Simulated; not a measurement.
# SbH2: the cost of one run

Method: DFT r2SCAN, scalar-relativistic, plane waves, PAW.

1 further run of the same task is left out (set aside as unsound or not needed). Runs told in other sessions of the task aren't counted.

## (1) The system as given

Symmetry: Fm-3m, No. 225, cubic system. The conventional cell has a = 4.188 Å, b = 4.188 Å, c = 4.188 Å, α = 90.00°, β = 90.00°, γ = 90.00°. Around V (site symmetry m-3m) lie 8 H at 1.81 Å. H (site symmetry -43m) is surrounded by 4 V at 1.81 Å.

Structure file:

```cif
data_structure
_symmetry_space_group_name_H-M 'P 1'
_symmetry_Int_Tables_number 1
_cell_length_a 2.9610
_cell_length_b 2.9610
_cell_length_c 2.9610
_cell_angle_alpha 60.000
_cell_angle_beta 60.000
_cell_angle_gamma 60.000
_cell_volume 18.36
loop_
_atom_site_label
_atom_site_type_symbol
_atom_site_fract_x
_atom_site_fract_y
_atom_site_fract_z
_atom_site_occupancy
V1 V 0.00000 0.00000 0.00000 1
H1 H 0.25000 0.25000 0.25000 1
H2 H 0.75000 0.75000 0.75000 1
```

This cell was relaxed beforehand with the same method: volume 6.12 Å³/atom, gap on the mesh none (metal).

## (2) V → Sb: the starting cell

SbH2 starts from the relaxed positions of VH2, with all lengths scaled by 0.961, a guess from tabulated radii.

## (3) Quick check of gap, pressure and forces (SbH2)

input.yaml reads:

```yaml
crystal:
  lattice:
    - [0.0, 2.0124939994, 2.0124939994]
    - [2.0124939994, 0.0, 2.0124939994]
    - [2.0124939994, 2.0124939994, 0.0]
  atoms:
    - { symbol: Sb, position: [0.0, 0.0, 0.0] }
    - { symbol: H, position: [0.25, 0.25, 0.25] }
    - { symbol: H, position: [0.75, 0.75, 0.75] }
basis:
  ecutwfc: 500
kpoints:
  mp_grid: { grid: [8, 8, 8] }
hamiltonian:
  xc: r2scan
scf:
  occupations: { method: gaussian, width: 0.1 }
output:
  forces: true
  stress: true
  eigenvalues: true
```

Launch:

```sh
$ dft run input.yaml --threads 1 --pin off --max-ram 2560MiB --backend cpu --events-out ev --progress --plain --runs-dir out
```

**Question.** How long does this run take on 1 thread of Arm Neoverse V1, shared host, and how much memory does it need?

About 1.7 s, with a peak of 0.32 GiB.
